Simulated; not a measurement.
# AlCl2: convergence with k mesh

Input of the first run (k mesh 3 × 3 × 3); the others differ in this setting and in those tied to it:

File input.yaml:

```yaml
crystal:
  lattice:
    - [-2.27655657, 2.27655657, 3.56547461]
    - [2.27655657, -2.27655657, 3.56547461]
    - [2.27655657, 2.27655657, -3.56547461]
  atoms:
    - { symbol: Al, position: [0.5, 0.5, 0.0] }
    - { symbol: Cl, position: [0.73953611, 0.73953611, 0.0] }
    - { symbol: Cl, position: [0.26046389, 0.26046389, 0.0] }
hamiltonian:
  xc: lda
  pseudopotentials: { kind: paw, source: jth, xc_functional: pbe }
kpoints:
  mp_grid: { grid: [3, 3, 3] }
scf:
  occupations: { method: cold, width: 0.1 }
output:
  forces: true
  stress: true
  eigenvalues: true
```

Potentials or basis: JTH PAW.

Run with:

```console
$ dft run input.yaml --threads 2 --pin off --max-ram 5632MiB --backend cpu --events-out ev --progress --plain --runs-dir out
```

The cell was built by a generator and needn't be a form met in nature.

Hardware: 2 threads of Arm Neoverse V2, on a shared host.

```csv
k mesh,"energy less the tightest run, at zero smearing (meV/atom)",pressure (GPa),largest force (eV/Å),SCF cycles,CPU time (s),peak memory (GiB)
3 × 3 × 3,26.06,37.12,14.417,8,1.1,0.3
4 × 4 × 4,-2.09,36.08,14.464,8,2,0.33
5 × 5 × 5,0.10,36.05,14.379,8,2.7,0.35
6 × 6 × 6,-0.91,36.48,14.423,8,4.1,0.39
7 × 7 × 7,1.78,36.29,14.410,8,5.4,0.41
9 × 9 × 9,-0.36,36.19,14.452,8,9.9,0.48
11 × 11 × 11,0.22,36.22,14.427,8,16,0.59
14 × 14 × 14,0.00,36.24,14.431,8,32,0.85
```

Against the tightest run, the energy stays within 1 meV/atom from 9 × 9 × 9 on; the pressure stays within 0.1 GPa from 7 × 7 × 7 on; the largest force stays within 0.005 eV/Å from 11 × 11 × 11 on. Meshes of other sizes hit other points, so gaps and Fermi surfaces needn't settle smoothly. The tightest run that finished is the yardstick and may itself not be fully converged.

Caveat, for the tightest run too: the pressure on the cell as given is tens of GPa; an odd number of electrons without spin polarisation forces a metal; a magnetic or distorted state may lie lower.
